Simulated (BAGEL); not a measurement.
# HF/6-31G(d) (density fitting with qzvpp-jkfit, spherical functions) run of BGeNH6 (SMILES B[NH][GeH3])

Aim: the energy change on altering one bond length of BGeNH6 at HF/6-31G* (density fitting with qzvpp-jkfit, spherical functions), from 2 runs. 

Program for the calculation: BAGEL 1.2.2.

6 further runs of the same task are left out: 4 that didn't finish, 2 set aside as unsound or not needed.

## Step 1: The molecule

The species is BGeNH6 (9 atoms), meant as a singlet with charge 0. SMILES: `B[NH][GeH3]`. Geometry: relaxed at PBE0-D4/def2-TZVP.

Bond lengths: B1–N2 1.392 Å, N2–Ge3 1.854 Å, B1–H4 1.199 Å, B1–H5 1.199 Å, N2–H6 1.010 Å, Ge3–H7 1.538 Å, Ge3–H8 1.530 Å, Ge3–H9 1.538 Å. Some angles: B1–N2–Ge3 126.2°, B1–N2–H6 117.9°, Ge3–N2–H6 115.9°, N2–B1–H4 119.2°, N2–B1–H5 119.6°, N2–Ge3–H7 109.1°, N2–Ge3–H8 106.5°, N2–Ge3–H9 109.1°, H4–B1–H5 121.2°, H7–Ge3–H8 111.5°.

## Step 2: The energy at HF/6-31G(d) (density fitting with qzvpp-jkfit, spherical functions)

File hf.json:

```json
{ "bagel": [

{
  "title": "molecule",
  "basis": "6-31gs.json",
  "df_basis": "qzvpp-jkfit",
  "angstrom": "true",
  "geometry": [
    { "atom": "B", "xyz": [   -0.874000,    0.629500,   -1.162900 ] },
    { "atom": "N", "xyz": [   -0.023300,    0.687100,   -0.062700 ] },
    { "atom": "Ge", "xyz": [    0.665200,   -0.761400,    0.866600 ] },
    { "atom": "H", "xyz": [   -1.217900,   -0.440700,   -1.581000 ] },
    { "atom": "H", "xyz": [   -1.249100,    1.647000,   -1.674800 ] },
    { "atom": "H", "xyz": [    0.253900,    1.598400,    0.272500 ] },
    { "atom": "H", "xyz": [    2.201600,   -0.714800,    0.804900 ] },
    { "atom": "H", "xyz": [    0.114900,   -2.015200,    0.184600 ] },
    { "atom": "H", "xyz": [    0.217300,   -0.676000,    2.335700 ] }
  ]
},
{
  "title": "hf"
},
{
  "title": "print",
  "file": "orbitals.molden",
  "orbitals": "true"
}

]}
```

The basis set 6-31G* is read from a file made from the Basis Set Exchange's data (not shown).

Command:

```bash
$ BAGEL_NUM_THREADS=1 BAGEL hf.json > hf.out
```

The log of the run:

```text
* using 1 threads per process

  ===============================================================
  ===============================================================

  *** Geometry ***

  { "atom" : "B", "xyz" : [     -1.651621,      1.189583,     -2.197563 ] },
  { "atom" : "N", "xyz" : [     -0.044031,      1.298431,     -0.118486 ] },
  { "atom" : "Ge", "xyz" : [      1.257046,     -1.438837,      1.637637 ] },
  { "atom" : "H", "xyz" : [     -2.301497,     -0.832802,     -2.987657 ] },
  { "atom" : "H", "xyz" : [     -2.360457,      3.112379,     -3.164913 ] },
  { "atom" : "H", "xyz" : [      0.479801,      3.020538,      0.514950 ] },
  { "atom" : "H", "xyz" : [      4.160421,     -1.350776,      1.521041 ] },
  { "atom" : "H", "xyz" : [      0.217130,     -3.808176,      0.348843 ] },
  { "atom" : "H", "xyz" : [      0.410637,     -1.277455,      4.413833 ] },

  Number of auxiliary basis functions:      526

  Since a DF basis is specified, we compute 2- and 3-index integrals:
    o Being stored without compression. Storage requirement is 0.022 GB

  Number of basis functions:       72
  Number of electrons      :       50

    * METHOD: MOLECULE                             0.26

  *** RHF ***

  === Nuclear Repulsion ===
   177.5345121655

      * DIIS with orbital gradients will be used.

  === RHF iteration (6-31gs.json) ===
      0      -2157.56286606          0.02052168           0.07
      1      -2157.66667305          0.01313910           0.06
      2      -2157.72234503          0.00158893           0.07
      3      -2157.72365148          0.00027183           0.07
      4      -2157.72368241          0.00004948           0.06
      5      -2157.72368399          0.00001570           0.07
      6      -2157.72368406          0.00000693           0.06
      7      -2157.72368408          0.00000116           0.06
      8      -2157.72368408          0.00000046           0.07
      9      -2157.72368408          0.00000013           0.06
     10      -2157.72368408          0.00000004           0.06
     11      -2157.72368408          0.00000001           0.06
     12      -2157.72368408          0.00000000           0.06
    * SCF iteration converged.

    * Permanent dipole moment:
           (   -0.388762,    -0.057785,    -0.502330) a.u.

    * METHOD: HF                                   1.05

    * METHOD: PRINT                                0.01

  ===============================================================
```

It took 1.9 s on 1 thread of Arm Neoverse V2, shared host; peak memory 0.11 GiB.

## Step 3: The distorted shape

File input.json:

```json
{ "bagel": [

{
  "title": "molecule",
  "basis": "6-31gs.json",
  "df_basis": "qzvpp-jkfit",
  "angstrom": "true",
  "geometry": [
    { "atom": "B", "xyz": [      -0.686444,       0.120733,      -0.906941 ] },
    { "atom": "N", "xyz": [       0.164256,       0.178333,       0.193259 ] },
    { "atom": "Ge", "xyz": [       0.852756,      -1.270167,       1.122559 ] },
    { "atom": "H", "xyz": [      -1.030344,      -0.949467,      -1.325041 ] },
    { "atom": "H", "xyz": [      -1.249100,       1.647000,      -1.674800 ] },
    { "atom": "H", "xyz": [       0.441456,       1.089633,       0.528459 ] },
    { "atom": "H", "xyz": [       2.389156,      -1.223567,       1.060859 ] },
    { "atom": "H", "xyz": [       0.302456,      -2.523967,       0.440559 ] },
    { "atom": "H", "xyz": [       0.404856,      -1.184767,       2.591659 ] }
  ]
},

{ "title": "hf" },

{ "title": "print", "file": "orbitals.molden", "orbitals": "true" }

]}
```

The basis set 6-31G* is read from a file made from the Basis Set Exchange's data (not shown).

Command:

```bash
$ BAGEL_NUM_THREADS=1 BAGEL input.json > input.out
```

The log of the run:

```text
* using 1 threads per process

  ===============================================================
  ===============================================================

  *** Geometry ***

  { "atom" : "B", "xyz" : [     -1.297191,      0.228152,     -1.713870 ] },
  { "atom" : "N", "xyz" : [      0.310399,      0.337001,      0.365207 ] },
  { "atom" : "Ge", "xyz" : [      1.611475,     -2.400268,      2.121329 ] },
  { "atom" : "H", "xyz" : [     -1.947068,     -1.794233,     -2.503965 ] },
  { "atom" : "H", "xyz" : [     -2.360457,      3.112379,     -3.164913 ] },
  { "atom" : "H", "xyz" : [      0.834231,      2.059108,      0.998643 ] },
  { "atom" : "H", "xyz" : [      4.514851,     -2.312207,      2.004733 ] },
  { "atom" : "H", "xyz" : [      0.571559,     -4.769606,      0.832536 ] },
  { "atom" : "H", "xyz" : [      0.765067,     -2.238885,      4.897526 ] },

  Number of auxiliary basis functions:      526

  Since a DF basis is specified, we compute 2- and 3-index integrals:
    o Being stored without compression. Storage requirement is 0.022 GB

  Number of basis functions:       72
  Number of electrons      :       50

    * METHOD: MOLECULE                             0.29

  *** RHF ***

  === Nuclear Repulsion ===
   175.8435223398

      * DIIS with orbital gradients will be used.

  === RHF iteration (6-31gs.json) ===
      0      -2157.48971151          0.02019486           0.06
      1      -2157.59389416          0.01310792           0.06
      2      -2157.64956601          0.00164046           0.06
      3      -2157.65114926          0.00027839           0.06
      4      -2157.65118710          0.00006411           0.06
      5      -2157.65119019          0.00001379           0.06
      6      -2157.65119030          0.00000641           0.06
      7      -2157.65119032          0.00000203           0.06
      8      -2157.65119032          0.00000093           0.07
      9      -2157.65119032          0.00000026           0.06
     10      -2157.65119032          0.00000007           0.06
     11      -2157.65119032          0.00000003           0.06
     12      -2157.65119032          0.00000001           0.06
    * SCF iteration converged.

    * Permanent dipole moment:
           (   -0.617680,     0.418731,    -0.811017) a.u.

    * METHOD: HF                                   1.00

    * METHOD: PRINT                                0.01

  ===============================================================
```

Run time: 1.6 s. Hardware: 1 thread of Arm Neoverse V2, shared host; peak memory 0.11 GiB.

## Step 4: Results

Level: HF/6-31G* (density fitting with qzvpp-jkfit, spherical functions).

| quantity | value |
| --- | --- |
| first shape: total energy | -2157.72368 Eh |
| first shape: dipole moment | 1.62 D |
| first shape: HOMO energy | -11.25 eV |
| first shape: LUMO energy | 3.47 eV |
| first shape: HOMO–LUMO gap | 14.72 eV |
| distorted shape: total energy | -2157.65119 Eh |
| distorted shape: dipole moment | 2.80 D |
| distorted shape: HOMO energy | -10.12 eV |
| distorted shape: LUMO energy | 3.23 eV |
| distorted shape: HOMO–LUMO gap | 13.35 eV |
| energy change with the B1–H5 bond stretched from 1.199 to 1.799 Å | 1.973 eV |

With the B1–H5 bond stretched from 1.199 to 1.799 Å the energy rises by 1.97 eV (190 kJ/mol). The first shape isn't relaxed at this level, so the change isn't measured from a minimum.
